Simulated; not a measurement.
# CAlClFN: the cost of one run

All numbers below are computed with an electronic-structure code (RKS LDA/def2-SVP).

## (1) The starting structure

Bond lengths: N1–C2 1.216 Å, C2–Al3 1.967 Å, Al3–F4 1.711 Å, Al3–Cl5 2.210 Å. Angles: N1–C2–Al3 178.5°, C2–Al3–F4 119.9°, C2–Al3–Cl5 118.9°, F4–Al3–Cl5 121.2°.

Structure file:

```xyz
5

N     1.3308   -1.4096    1.6517
C     0.6662   -0.7656    0.8634
Al   -0.3899    0.2486   -0.4505
F    -1.6655   -0.5187   -1.2941
Cl    0.1082    2.3717   -0.8119
```

## (2) Preparing the start

input.yaml reads:

```yaml
crystal:
  periodic: [false, false, false]
  atoms:
    - { symbol: "N", position_ang: [1.3308, -1.4096, 1.6517] }
    - { symbol: C, position_ang: [0.6662, -0.7656, 0.8634] }
    - { symbol: Al, position_ang: [-0.3899, 0.2486, -0.4505] }
    - { symbol: F, position_ang: [-1.6655, -0.5187, -1.2941] }
    - { symbol: Cl, position_ang: [0.1082, 2.3717, -0.8119] }
basis:
  gaussian: { orbitals: def2-SVP }
hamiltonian:
  xc: lda
relax:
  f_tol: 0.02
  max_steps: 40
scf:
  lower_state_search: "off"
output:
  orbitals: {}
```

On the command line:

```sh
dft run input.yaml --threads 1 --pin off --max-ram 2048MiB --backend cpu --events-out ev --progress --plain --runs-dir out
```

Q: Estimate wall time and peak memory on 1 thread of Arm Neoverse V1, shared host.

About 7.1 s, with a peak of 0.14 GiB.
